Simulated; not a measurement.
**K2Si2Sn: one candidate structure**

Aim: relax K2Si2Sn from this start, CdN2Cl2 type (Cmmm, No. 65), and see where it ends.

Computed with an electronic-structure code (DFT PBE, scalar-relativistic, plane waves, PAW, unless a step's input says otherwise).

## Step 1: The system as given

The structure is orthorhombic, space group Cmmm (No. 65). Conventional cell: a = 8.909 Å, b = 9.030 Å, c = 4.313 Å, α = 90.00°, β = 90.00°, γ = 90.00°. K (site symmetry m2m) is surrounded by 1 Sn at 2.26 Å. Si (site symmetry 2mm) has 2 Sn at 2.95 Å in its first shell of neighbours. Sn (site symmetry mmm) has 2 K at 2.26 Å and 4 Si at 2.95 Å in its first shell of neighbours.

As a file:

```cif
data_structure
_symmetry_space_group_name_H-M 'Cmmm'
_symmetry_Int_Tables_number 65
_cell_length_a 8.9094
_cell_length_b 9.0301
_cell_length_c 4.3134
_cell_angle_alpha 90.000
_cell_angle_beta 90.000
_cell_angle_gamma 90.000
_cell_volume 347.03
loop_
_atom_site_label
_atom_site_type_symbol
_atom_site_symmetry_multiplicity
_atom_site_Wyckoff_symbol
_atom_site_fract_x
_atom_site_fract_y
_atom_site_fract_z
_atom_site_occupancy
K1 K 4 i 0.50000 0.75000 0.00000 1
Si1 Si 4 h 0.22600 0.00000 0.50000 1
Sn1 Sn 2 a 0.00000 0.00000 0.00000 1
```

This is candidate A: CdN2Cl2 type (Cmmm, No. 65).

## Step 2: A first look at the start (candidate A)

File input.yaml:

```yaml
crystal:
  lattice:
    - [4.4547241358, -4.5150553191, 0.0]
    - [4.4547241358, 4.5150553191, 0.0]
    - [0.0, 0.0, 4.3134078503]
  atoms:
    - { symbol: K, position: [0.75, 0.25, 0.0] }
    - { symbol: K, position: [0.25, 0.75, 0.0] }
    - { symbol: Si, position: [0.226, 0.226, 0.5] }
    - { symbol: Si, position: [0.774, 0.774, 0.5] }
    - { symbol: Sn, position: [0.0, 0.0, 0.0] }
basis:
  ecutwfc: 420
kpoints:
  mp_grid: { grid: [4, 4, 4] }
hamiltonian:
  xc: pbe
scf:
  occupations: { method: gaussian, width: 0.1 }
  lower_state_search: "off"
output:
  forces: true
  stress: true
  eigenvalues: true
```

The run is started by

```console
$ dft run input.yaml --threads 1 --pin off --max-ram 2560MiB --backend cpu --events-out ev --progress --plain --runs-dir out
```

The log of the run, shortened:

```text
Warning: RAYON_NUM_THREADS=1 ignored (pool sized by the plan → 1); use --threads N
[...]
Pseudopotentials: kind: paw
Pseudopotential: K, paw, valence charge 9, recommended cutoff 420 eV (normal), K.paw
Pseudopotential: Si, paw, valence charge 4, recommended cutoff 420 eV (normal), Si.paw
Pseudopotential: Sn, paw, valence charge 14, recommended cutoff 420 eV (normal), Sn.paw
Functional definition: PBE
[...]
Crystal: 5 atoms, lattice volume = 173.514 Å³
Basis set: ecut = 420 eV, 3399 PW (Γ), exchange–correlation on 90×90×60 points (8 copies of the dense FFT grid, shifted against one another)
Bands: 25, of which v1, the nominal top of the filled ones, is band 20 counted from 1 (19 counted from 0)
Symmetry: 8 space group operations
[...]
SCF converged after 8 iterations
Free energy (F): -10363.378380 eV
[...]
E sigma→0 (E₀):  -10363.366020 eV
Entropy (-TS):   -0.024720 eV (-4.944 meV/atom)
Fermi energy:    4.527195 eV
[...]
--- Forces (eV/Å), atoms counted from 1 ---
  atom   1  K      0.00000000     7.94531266     0.00000000
  atom   2  K     -0.00000000    -7.94531266    -0.00000000
  atom   3  Si    -0.50721296     0.00000000    -0.00000000
  atom   4  Si     0.50721296     0.00000000     0.00000000
  atom   5  Sn     0.00000000     0.00000000    -0.00000000
[...]
--- Stress (GPa, compression-positive) ---
       -4.550432       0.000000       0.000000
        0.000000      30.768054      -0.000000
        0.000000      -0.000000      -6.073753
  P = ⅓ Tr σ = 6.7146 GPa (67.146 kbar)
--- Band table (eV; the first three rows and the last of 21) ---
[... band rows left out ...]
[...]
```

Wall time 7.2 s (1 thread of Arm Neoverse V1, shared host); peak memory 0.41 GiB.

The probe gives pressure 6.7 GPa, largest force 7.95 eV/Å, gap on this mesh none (metal). With stress or forces this large, a rough relaxation on a coarse mesh goes ahead of the careful one.

(Continued in part 2 of 4.)
